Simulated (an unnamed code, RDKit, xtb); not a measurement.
# C6H7FN2: ranking a sample of isomers, part 2 of 3

Which of a sample of isomers of C6H7FN2 is the most stable in the gas at 298.15 K, and what are its properties? The sample is small against all isomers, and the most stable one of this formula need not be in it.

xtb, the unnamed code and PySCF; isolated molecules. Earlier steps stand in the parts before.

## Step 5: Refinement at PBE-D3(BJ)/def2-SVP

4 candidates are relaxed at PBE-D3(BJ)/def2-SVP (chosen among the lowest in one piece). The first, c656a:

Input file input.yaml:

```yaml
crystal:
  periodic: [false, false, false]
  atoms:
    - {symbol: C, position_ang: [-0.081390, 3.246127, -2.472498]}
    - {symbol: C, position_ang: [-0.145409, 2.087079, -1.535331]}
    - {symbol: C, position_ang: [-1.097849, 1.977293, -0.525117]}
    - {symbol: C, position_ang: [-0.243265, -0.025016, 0.155417]}
    - {symbol: C, position_ang: [-0.283881, -1.194658, 1.078008]}
    - {symbol: C, position_ang: [0.704128, 0.104688, -0.864600]}
    - {symbol: F, position_ang: [1.629788, -0.851119, -1.041200]}
    - {symbol: N, position_ang: [-1.139848, 0.941752, 0.297848]}
    - {symbol: N, position_ang: [0.759929, 1.122326, -1.687151]}
    - {symbol: H, position_ang: [0.735667, 3.099656, -3.172290]}
    - {symbol: H, position_ang: [-1.016843, 3.338682, -3.021180]}
    - {symbol: H, position_ang: [0.077735, 4.169608, -1.918483]}
    - {symbol: H, position_ang: [-1.850066, 2.737442, -0.367793]}
    - {symbol: H, position_ang: [-0.448316, -2.111582, 0.513778]}
    - {symbol: H, position_ang: [-1.085820, -1.059134, 1.796926]}
    - {symbol: H, position_ang: [0.666589, -1.294042, 1.600559]}
basis:
  gaussian: {orbitals: def2-SVP}
hamiltonian: {xc: {name: PBE}, dispersion: d3bj}
scf: {lower_state_search: "off"}
relax: {f_tol: 0.006}
```

Started as:

```bash
$ dft run input.yaml --threads 4 --pin off --max-ram 7830MiB --events-out events.jsonl --progress --plain --runs-dir runs
```

The program printed:

```text
Warning: RAYON_NUM_THREADS=4 ignored (pool sized by the plan → 4); use --threads N
The last accepted step is kept in runs//last_step.txt (removed where the run ends without a failure and the disk answers)
Functional definition: PBE
  name "PBE"
  parameter kappa = 0.804
  parameter beta = 0.06672455060314922
  exchange = pbe_x(kappa = kappa, mu = beta*pi^2/3)
  correlation = pbe_c(beta = beta)
these checks for a lower state are left out or cut short: stability, starts, cluster_reference, orbital_swaps, neighbouring_geometries, increment
1846 factors; their error is unknown
mean field evaluation 1: about -11996.5134 eV, gradient 7.4e1 eV
mean field evaluation 2: about -11981.9182 eV, gradient 1.1e2 eV
mean field evaluation 4: about -12009.8982 eV, gradient 9.6e0 eV
mean field evaluation 8: about -12010.1322 eV, gradient 1.4e-1 eV
mean field evaluation 16: about -12010.0134 eV, gradient 9.6e-4 eV
mean field -12010.01343937 eV, -441.3598532172 hartree, gradient 3.2e-6 eV, S^2 0.000000; 0 other end points of the search recorded, 0 dependent functions left out
the calculation of the forces begins
reference -12010.01347670 eV, -441.3598545892 hartree; 33, 33 occupied and 128, 128 virtual orbitals, 1846 factors
relax step   1: F+E_penalty+E_count = -12010.42887018 eV  Δ(F+E_penalty+E_count) = +0.000e0 eV  max|allowed force component| = 6.688e-1 eV/Å  Δτ_max = 0.0000 Å  (23 SCF iters, accepted)
these checks for a lower state are left out or cut short: stability, starts, cluster_reference, orbital_swaps, neighbouring_geometries, increment
1846 factors; their error is unknown
mean field evaluation 32: about -12010.1153 eV, gradient 2.8e-3 eV
mean field -12010.11525673 eV, -441.3635949363 hartree, gradient 1.4e-6 eV, S^2 0.000000; 0 other end points of the search recorded, 0 dependent functions left out
the calculation of the forces begins
reference -12010.11529441 eV, -441.3635963209 hartree; 33, 33 occupied and 128, 128 virtual orbitals, 1846 factors
relax step   2: F+E_penalty+E_count = -12010.52813941 eV  Δ(F+E_penalty+E_count) = -9.927e-2 eV  max|allowed force component| = 2.284e-1 eV/Å  Δτ_max = 0.0407 Å  (23 SCF iters, accepted)
these checks for a lower state are left out or cut short: stability, starts, cluster_reference, orbital_swaps, neighbouring_geometries, increment
1846 factors; their error is unknown
mean field -12010.12572013 eV, -441.3639794592 hartree, gradient 1.5e-6 eV, S^2 0.000000; 0 other end points of the search recorded, 0 dependent functions left out
the calculation of the forces begins
reference -12010.12575791 eV, -441.3639808477 hartree; 33, 33 occupied and 128, 128 virtual orbitals, 1846 factors
relax step   3: F+E_penalty+E_count = -12010.53767725 eV  Δ(F+E_penalty+E_count) = -9.538e-3 eV  max|allowed force component| = 5.319e-2 eV/Å  Δτ_max = 0.0148 Å  (23 SCF iters, accepted)
[... from here on, the SCF cycles and remarks between the steps are left out ...]
relax step   4: F+E_penalty+E_count = -12010.53810360 eV  Δ(F+E_penalty+E_count) = -4.264e-4 eV  max|allowed force component| = 2.646e-2 eV/Å  Δτ_max = 0.0088 Å  (23 SCF iters, accepted)
relax step   5: F+E_penalty+E_count = -12010.53814827 eV  Δ(F+E_penalty+E_count) = -4.467e-5 eV  max|allowed force component| = 1.617e-2 eV/Å  Δτ_max = 0.0068 Å  (23 SCF iters, accepted)
relax step   6: F+E_penalty+E_count = -12010.53819021 eV  Δ(F+E_penalty+E_count) = -4.194e-5 eV  max|allowed force component| = 4.487e-3 eV/Å  Δτ_max = 0.0104 Å  (23 SCF iters, accepted)
relax step   7: F+E_penalty+E_count = -12010.53828251 eV  Δ(F+E_penalty+E_count) = -9.230e-5 eV  max|allowed force component| = 2.798e-2 eV/Å  Δτ_max = 0.0351 Å  (22 SCF iters, accepted)
relax step   8: F+E_penalty+E_count = -12010.53777149 eV  Δ(F+E_penalty+E_count) = +5.110e-4 eV  max|allowed force component| = 1.316e-1 eV/Å  Δτ_max = 0.0776 Å  (21 SCF iters, rejected (line search))
relax step   9: F+E_penalty+E_count = -12010.53847457 eV  Δ(F+E_penalty+E_count) = -1.921e-4 eV  max|allowed force component| = 3.829e-2 eV/Å  Δτ_max = 0.0337 Å  (22 SCF iters, accepted)
relax step  10: F+E_penalty+E_count = -12010.53700707 eV  Δ(F+E_penalty+E_count) = +1.468e-3 eV  max|allowed force component| = 2.112e-1 eV/Å  Δτ_max = 0.0978 Å  (21 SCF iters, rejected (line search))
relax step  11: F+E_penalty+E_count = -12010.53088635 eV  Δ(F+E_penalty+E_count) = +7.588e-3 eV  max|allowed force component| = 3.182e-1 eV/Å  Δτ_max = 0.0489 Å  (22 SCF iters, rejected (line search))
relax step  12: F+E_penalty+E_count = -12010.53885812 eV  Δ(F+E_penalty+E_count) = -3.836e-4 eV  max|allowed force component| = 1.587e-2 eV/Å  Δτ_max = 0.0244 Å  (22 SCF iters, accepted)
relax step  13: F+E_penalty+E_count = -12010.53951848 eV  Δ(F+E_penalty+E_count) = -6.604e-4 eV  max|allowed force component| = 3.258e-2 eV/Å  Δτ_max = 0.0488 Å  (21 SCF iters, accepted)
relax step  14: F+E_penalty+E_count = -12010.54005156 eV  Δ(F+E_penalty+E_count) = -5.331e-4 eV  max|allowed force component| = 1.222e-1 eV/Å  Δτ_max = 0.0732 Å  (21 SCF iters, accepted)
relax step  15: F+E_penalty+E_count = -12010.54047394 eV  Δ(F+E_penalty+E_count) = -4.224e-4 eV  max|allowed force component| = 1.575e-1 eV/Å  Δτ_max = 0.0360 Å  (21 SCF iters, accepted)
relax step  16: F+E_penalty+E_count = -12010.54528828 eV  Δ(F+E_penalty+E_count) = -4.814e-3 eV  max|allowed force component| = 4.707e-2 eV/Å  Δτ_max = 0.1185 Å  (21 SCF iters, accepted)
relax step  17: F+E_penalty+E_count = -12010.53750859 eV  Δ(F+E_penalty+E_count) = +7.780e-3 eV  max|allowed force component| = 4.812e-1 eV/Å  Δτ_max = 0.1953 Å  (20 SCF iters, rejected (line search))
relax step  18: F+E_penalty+E_count = -12010.54521562 eV  Δ(F+E_penalty+E_count) = +7.266e-5 eV  max|allowed force component| = 2.245e-1 eV/Å  Δτ_max = 0.0976 Å  (21 SCF iters, rejected (line search))
relax step  19: F+E_penalty+E_count = -12010.54681205 eV  Δ(F+E_penalty+E_count) = -1.524e-3 eV  max|allowed force component| = 3.880e-2 eV/Å  Δτ_max = 0.0479 Å  (22 SCF iters, accepted)
relax step  20: F+E_penalty+E_count = -12010.54886121 eV  Δ(F+E_penalty+E_count) = -2.049e-3 eV  max|allowed force component| = 1.289e-1 eV/Å  Δτ_max = 0.0975 Å  (21 SCF iters, accepted)
relax step  21: F+E_penalty+E_count = -12010.54979063 eV  Δ(F+E_penalty+E_count) = -9.294e-4 eV  max|allowed force component| = 1.374e-1 eV/Å  Δτ_max = 0.0503 Å  (21 SCF iters, accepted)
relax step  22: F+E_penalty+E_count = -12010.55431612 eV  Δ(F+E_penalty+E_count) = -4.525e-3 eV  max|allowed force component| = 2.572e-2 eV/Å  Δτ_max = 0.0849 Å  (21 SCF iters, accepted)
relax step  23: F+E_penalty+E_count = -12010.55437555 eV  Δ(F+E_penalty+E_count) = -5.942e-5 eV  max|allowed force component| = 2.120e-2 eV/Å  Δτ_max = 0.0015 Å  (24 SCF iters, accepted)
relax step  24: F+E_penalty+E_count = -12010.55621286 eV  Δ(F+E_penalty+E_count) = -1.837e-3 eV  max|allowed force component| = 6.904e-3 eV/Å  Δτ_max = 0.0723 Å  (21 SCF iters, accepted)
relax step  25: F+E_penalty+E_count = -12010.54202098 eV  Δ(F+E_penalty+E_count) = +1.419e-2 eV  max|allowed force component| = 5.364e-1 eV/Å  Δτ_max = 0.1956 Å  (20 SCF iters, rejected (line search))
relax step  26: F+E_penalty+E_count = -12010.55679635 eV  Δ(F+E_penalty+E_count) = -5.835e-4 eV  max|allowed force component| = 2.194e-2 eV/Å  Δτ_max = 0.0297 Å  (22 SCF iters, accepted)
relax step  27: F+E_penalty+E_count = -12010.55710346 eV  Δ(F+E_penalty+E_count) = -3.071e-4 eV  max|allowed force component| = 1.137e-1 eV/Å  Δτ_max = 0.0975 Å  (21 SCF iters, accepted)
relax step  28: F+E_penalty+E_count = -12010.55651838 eV  Δ(F+E_penalty+E_count) = +5.851e-4 eV  max|allowed force component| = 1.243e-1 eV/Å  Δτ_max = 0.0201 Å  (22 SCF iters, rejected (line search))
relax step  29: F+E_penalty+E_count = -12010.55820767 eV  Δ(F+E_penalty+E_count) = -1.104e-3 eV  max|allowed force component| = 4.265e-2 eV/Å  Δτ_max = 0.0100 Å  (23 SCF iters, accepted)
relax step  30: F+E_penalty+E_count = -12010.55854856 eV  Δ(F+E_penalty+E_count) = -3.409e-4 eV  max|allowed force component| = 2.877e-3 eV/Å  Δτ_max = 0.0214 Å  (22 SCF iters, accepted)
relax step  31: F+E_penalty+E_count = -12010.55868232 eV  Δ(F+E_penalty+E_count) = -1.338e-4 eV  max|allowed force component| = 1.088e-2 eV/Å  Δτ_max = 0.0260 Å  (22 SCF iters, accepted)
relax step  32: F+E_penalty+E_count = -12010.55875461 eV  Δ(F+E_penalty+E_count) = -7.229e-5 eV  max|allowed force component| = 1.548e-2 eV/Å  Δτ_max = 0.0286 Å  (22 SCF iters, accepted)
relax step  33: F+E_penalty+E_count = -12010.55878261 eV  Δ(F+E_penalty+E_count) = -2.800e-5 eV  max|allowed force component| = 6.856e-3 eV/Å  Δτ_max = 0.0067 Å  (23 SCF iters, accepted)
relax step  34: F+E_penalty+E_count = -12010.55878882 eV  Δ(F+E_penalty+E_count) = -6.216e-6 eV  max|allowed force component| = 6.953e-3 eV/Å  Δτ_max = 0.0048 Å  (23 SCF iters, accepted)
these checks for a lower state are left out or cut short: stability, starts, cluster_reference, orbital_swaps, neighbouring_geometries, increment
1846 factors; their error is unknown
mean field -12010.14675420 eV, -441.3647524471 hartree, gradient 2.0e-6 eV, S^2 0.000000; 0 other end points of the search recorded, 0 dependent functions left out
the calculation of the forces begins
reference -12010.14679195 eV, -441.3647538345 hartree; 33, 33 occupied and 128, 128 virtual orbitals, 1846 factors
relax step  35: F+E_penalty+E_count = -12010.55879039 eV  Δ(F+E_penalty+E_count) = -1.569e-6 eV  max|allowed force component| = 4.723e-3 eV/Å  Δτ_max = 0.0026 Å  (24 SCF iters, accepted)
Total energy: -12010.55882815 eV, -441.3798958852 hartree
Atom 0 at    -0.075721     3.277058    -2.469460 Å, force    -0.000165    -0.001672     0.001742 eV/Å
Atom 1 at    -0.145443     2.102889    -1.535877 Å, force    -0.002505    -0.000364    -0.000375 eV/Å
Atom 2 at    -1.211539     1.902283    -0.637740 Å, force     0.003209     0.001944     0.001690 eV/Å
Atom 3 at    -0.265873    -0.039174     0.161651 Å, force     0.001856     0.002339     0.003341 eV/Å
Atom 4 at    -0.285085    -1.231085     1.072172 Å, force    -0.000083    -0.000107    -0.001941 eV/Å
Atom 5 at     0.795183     0.187191    -0.751819 Å, force    -0.002942    -0.001997    -0.004723 eV/Å
Atom 6 at     1.804023    -0.701764    -0.789465 Å, force     0.000331     0.000034     0.000979 eV/Å
Atom 7 at    -1.267863     0.849732     0.194880 Å, force    -0.001285    -0.002380    -0.001774 eV/Å
Atom 8 at     0.868521     1.208467    -1.572789 Å, force     0.001531     0.000992     0.001865 eV/Å
Atom 9 at    -0.025531     2.930062    -3.521697 Å, force     0.000357    -0.001111    -0.002904 eV/Å
Atom 10 at    -0.950192     3.944513    -2.355084 Å, force    -0.001511     0.000863     0.000581 eV/Å
Atom 11 at     0.848159     3.862030    -2.284146 Å, force     0.001796     0.001490     0.000401 eV/Å
Atom 12 at    -2.047628     2.621629    -0.592956 Å, force    -0.000570    -0.000140    -0.000400 eV/Å
Atom 13 at    -0.271476    -2.178090     0.493822 Å, force     0.000493    -0.000356    -0.000358 eV/Å
Atom 14 at    -1.196793    -1.198119     1.695494 Å, force    -0.001132     0.000214     0.000938 eV/Å
Atom 15 at     0.608407    -1.248521     1.729908 Å, force     0.000620     0.000250     0.000937 eV/Å
Dipole moment:    -0.148884     0.158759    -0.015948 e Å
Checks for a lower state left out: stability, starts, cluster_reference, orbital_swaps, neighbouring_geometries, increment
```

It took 36 s on 4 threads of AMD EPYC 9R14 (Zen 4), shared host; peak memory 0.24 GiB.

Energy change by step (eV): 0.0000, -0.0993, -0.1088, -0.1092, -0.1093, -0.1093, -0.1094, -0.1089, -0.1096, -0.1081, -0.1020, -0.1100, -0.1106, -0.1112, -0.1116, -0.1164, -0.1086, -0.1163, -0.1179, -0.1200, -0.1209, -0.1254, -0.1255, -0.1273, -0.1132, -0.1279, -0.1282, -0.1276, -0.1293, -0.1297.

After the run. Bond lengths: C1–C2 1.502 Å, C2–C3 1.408 Å, C4–C5 1.500 Å, C4–C6 1.418 Å, C6–F7 1.345 Å, C3–N8 1.343 Å, C4–N8 1.340 Å, C2–N9 1.353 Å, C6–N9 1.312 Å, C1–H10 1.109 Å, C1–H11 1.106 Å, C1–H12 1.109 Å, C3–H13 1.104 Å, C5–H14 1.110 Å, C5–H15 1.105 Å, C5–H16 1.110 Å. Some angles: C1–C2–C3 122.9°, C1–C2–N9 117.7°, C3–C2–N9 119.4°, C2–C3–N8 122.6°, C5–C4–C6 121.8°, C5–C4–N8 120.2°, C6–C4–N8 118.0°, C4–C6–F7 118.3°, C4–C6–N9 124.7°, F7–C6–N9 117.1°. A long bond or contact: C3–C6 2.642 Å.

## Step 6: The relaxed candidates

```
label     spin  r2SCAN-D4/def2-SVP (kcal/mol)  PBE-D3(BJ)/def2-SVP, relaxed (kcal/mol)   time
c656a  singlet                            0.0                                      0.0   36 s
c535a  singlet                            1.1                                      1.9  6.3 s
c921a  singlet                            9.9                                     11.4  7.5 s
c347a  singlet                           11.1                                     11.9   18 s
```

c656a: Bond lengths: C1–C2 1.502 Å, C2–C3 1.408 Å, C4–C5 1.500 Å, C4–C6 1.418 Å, C6–F7 1.345 Å, C3–N8 1.343 Å, C4–N8 1.340 Å, C2–N9 1.353 Å, C6–N9 1.312 Å, C1–H10 1.109 Å, C1–H11 1.106 Å, C1–H12 1.109 Å, C3–H13 1.104 Å, C5–H14 1.110 Å, C5–H15 1.105 Å, C5–H16 1.110 Å. Some angles: C1–C2–C3 122.9°, C1–C2–N9 117.7°, C3–C2–N9 119.4°, C2–C3–N8 122.6°, C5–C4–C6 121.8°, C5–C4–N8 120.2°, C6–C4–N8 118.0°, C4–C6–F7 118.3°, C4–C6–N9 124.7°, F7–C6–N9 117.1°. A long bond or contact: C3–C6 2.642 Å.

c535a: Bond lengths: C1–C2 1.537 Å, C2–C3 1.507 Å, C3–C4 1.409 Å, C3–C6 1.409 Å, C5–F7 1.332 Å, C4–N8 1.341 Å, C5–N8 1.329 Å, C5–N9 1.329 Å, C6–N9 1.341 Å, C1–H10 1.108 Å, C1–H11 1.109 Å, C1–H12 1.109 Å, C2–H13 1.111 Å, C2–H14 1.111 Å, C4–H15 1.106 Å, C6–H16 1.106 Å. Some angles: C1–C2–C3 112.7°, C2–C3–C4 122.7°, C2–C3–C6 122.7°, C4–C3–C6 114.6°, C3–C4–N8 123.2°, C3–C6–N9 123.2°, F7–C5–N8 115.7°, F7–C5–N9 115.7°, N8–C5–N9 128.6°, C4–N8–C5 115.2°.

c921a: Bond lengths: C1–C2 1.521 Å, C2–C3 1.520 Å, C4–C5 1.402 Å, C5–C6 1.404 Å, C2–F7 1.393 Å, C3–N8 1.346 Å, C4–N8 1.342 Å, C3–N9 1.345 Å, C6–N9 1.339 Å, C1–H10 1.108 Å, C1–H11 1.108 Å, C1–H12 1.107 Å, C2–H13 1.111 Å, C4–H14 1.105 Å, C5–H15 1.100 Å, C6–H16 1.105 Å. Some angles: C1–C2–C3 111.5°, C1–C2–F7 109.0°, C3–C2–F7 109.2°, C2–C3–N8 116.8°, C2–C3–N9 116.8°, N8–C3–N9 126.4°, C4–C5–C6 116.2°, C5–C4–N8 122.3°, C5–C6–N9 122.3°, C3–N8–C4 116.3°.

c347a: Bond lengths: C1–C2 1.526 Å, C2–C3 1.508 Å, C3–C4 1.409 Å, C4–C5 1.400 Å, C1–F7 1.391 Å, C5–N8 1.344 Å, C6–N8 1.341 Å, C3–N9 1.348 Å, C6–N9 1.342 Å, C1–H10 1.113 Å, C1–H11 1.112 Å, C2–H12 1.108 Å, C2–H13 1.111 Å, C4–H14 1.099 Å, C5–H15 1.105 Å, C6–H16 1.106 Å. Some angles: C1–C2–C3 113.0°, C2–C1–F7 110.6°, C2–C3–C4 121.8°, C2–C3–N9 117.3°, C4–C3–N9 120.9°, C3–C4–C5 117.0°, C4–C5–N8 122.6°, C5–N8–C6 115.5°, N8–C6–N9 127.3°, C3–N9–C6 116.7°.

## Step 7: Vibrations and thermal terms

The lowest few in one piece go on as finalists. In this search the thermal terms come from GFN2-xTB at its own nearest minimum. The first, c656a:

Input file start.xyz:

```xyz
16
c656a
C     -0.075721     3.277058    -2.469460
C     -0.145443     2.102889    -1.535877
C     -1.211539     1.902283    -0.637740
C     -0.265873    -0.039174     0.161651
C     -0.285085    -1.231085     1.072172
C      0.795183     0.187191    -0.751819
F      1.804023    -0.701764    -0.789465
N     -1.267863     0.849732     0.194880
N      0.868521     1.208467    -1.572789
H     -0.025531     2.930062    -3.521697
H     -0.950192     3.944513    -2.355084
H      0.848159     3.862030    -2.284146
H     -2.047628     2.621629    -0.592956
H     -0.271476    -2.178090     0.493822
H     -1.196793    -1.198119     1.695494
H      0.608407    -1.248521     1.729908
```

Started as:

```bash
$ xtb start.xyz --gfn 2 --ohess tight
```

The program printed, cut to the lines that bear on the results:

```text
[...]
         ::                     SUMMARY                     ::
         :::::::::::::::::::::::::::::::::::::::::::::::::::::
         :: total energy             -26.994981959956 Eh    ::
         :: gradient norm              0.000087197754 Eh/a0 ::
         :: HOMO-LUMO gap              2.506316606256 eV    ::
         ::.................................................::
         :: SCC energy               -27.342699254449 Eh    ::
         :: -> isotropic ES            0.027327262147 Eh    ::
         :: -> anisotropic ES          0.001931933656 Eh    ::
         :: -> anisotropic XC          0.017119499273 Eh    ::
         :: -> dispersion             -0.011688037915 Eh    ::
         :: repulsion energy           0.347717294493 Eh    ::
         :: add. restraining           0.000000000000 Eh    ::
         :: total charge              -0.000000000000 e     ::
         :::::::::::::::::::::::::::::::::::::::::::::::::::::
[...]
          | TOTAL ENERGY              -26.994981959957 Eh   |
          | TOTAL ENTHALPY            -26.866067957870 Eh   |
          | TOTAL FREE ENERGY         -26.908107745566 Eh   |
          | GRADIENT NORM               0.000087309212 Eh/α |
[...]
```

## Step 8: Thermal terms of the finalists

As xtb prints them, at 298.15 K, with its own treatment of low modes:

```
label             SMILES     spin  lowest mode (cm⁻¹)  zero-point (kcal/mol)  G − E (kcal/mol)
c656a    Cc1cnc(C)c(F)n1  singlet                 53i                   75.2              54.5
c535a      CCc1cnc(F)nc1  singlet                  37                   76.5              55.7
c921a  C[C@H](F)c1ncccn1  singlet                  24                   75.9              55.0
c347a        FCCc1ccncn1  singlet                  28                   76.3              55.4
```

c656a keeps an imaginary mode, so the thermal terms were not taken at a true minimum.

## Step 9: The final energy

Single points at CCSD(T)/def2-SVP + MP2/def2-TZVPP - MP2/def2-SVP on the refined geometries decide the order.

c656a, CCSD(T)/def2-SVP:

Input file input.yaml:

```yaml
crystal:
  periodic: [false, false, false]
  atoms:
    - {symbol: C, position_ang: [-0.075721, 3.277058, -2.469460]}
    - {symbol: C, position_ang: [-0.145443, 2.102889, -1.535877]}
    - {symbol: C, position_ang: [-1.211539, 1.902283, -0.637740]}
    - {symbol: C, position_ang: [-0.265873, -0.039174, 0.161651]}
    - {symbol: C, position_ang: [-0.285085, -1.231085, 1.072172]}
    - {symbol: C, position_ang: [0.795183, 0.187191, -0.751819]}
    - {symbol: F, position_ang: [1.804023, -0.701764, -0.789465]}
    - {symbol: "N", position_ang: [-1.267863, 0.849732, 0.194880]}
    - {symbol: N, position_ang: [0.868521, 1.208467, -1.572789]}
    - {symbol: H, position_ang: [-0.025531, 2.930062, -3.521697]}
    - {symbol: H, position_ang: [-0.950192, 3.944513, -2.355084]}
    - {symbol: H, position_ang: [0.848159, 3.862030, -2.284146]}
    - {symbol: H, position_ang: [-2.047628, 2.621629, -0.592956]}
    - {symbol: H, position_ang: [-0.271476, -2.178090, 0.493822]}
    - {symbol: H, position_ang: [-1.196793, -1.198119, 1.695494]}
    - {symbol: H, position_ang: [0.608407, -1.248521, 1.729908]}
basis:
  gaussian: {orbitals: def2-SVP}
correlation: {method: ccsd_t, frozen_orbitals: {H: 0, C: 1, "N": 1, F: 1}}
```

Started as:

```bash
$ dft run input.yaml --threads 4 --pin off --max-ram 7830MiB --events-out events.jsonl --progress --plain --runs-dir runs
```

The program printed, cut to the lines that bear on the results:

```text
Warning: RAYON_NUM_THREADS=4 ignored (pool sized by the plan → 4); use --threads N
Functional definition: HF
  name "HF"
[...]
1662 factors; integrals over basis functions are off by at most 1.3e-3 eV
[...]
mean field -11953.45950464 eV, -439.2815344496 hartree, gradient 1.4e-6 eV, S^2 0.000000; 0 other end points of the search recorded, 0 dependent functions left out; unrestricted orbitals would lower it
9 core orbitals not correlated: weight in the atoms' cores, before any rotation towards them, 1.000 or more for the frozen orbitals, at most 0.000 for the correlated occupied ones
reference -11953.45950464 eV, -439.2815344496 hartree; 24, 24 occupied and 128, 128 virtual orbitals, 1662 factors
second order -35.46531135 eV of doubles, -0.00000000 eV of singles
cycle   1  -35.47926365 eV  change   -1.4e-2 eV  update   1.5e-1
[...]
cycle   9  -36.71841451 eV  change   -7.8e-6 eV  update   4.7e-5
perturbative correction -1.44862524 eV, -0.0532359957 hartree
Total energy: -11991.62654439 eV, -440.6841472899 hartree
```

Wall time 39 s (4 threads of AMD EPYC 9R14 (Zen 4), shared host); peak memory 1.9 GiB.

(Part 2 of 3 ends here.)
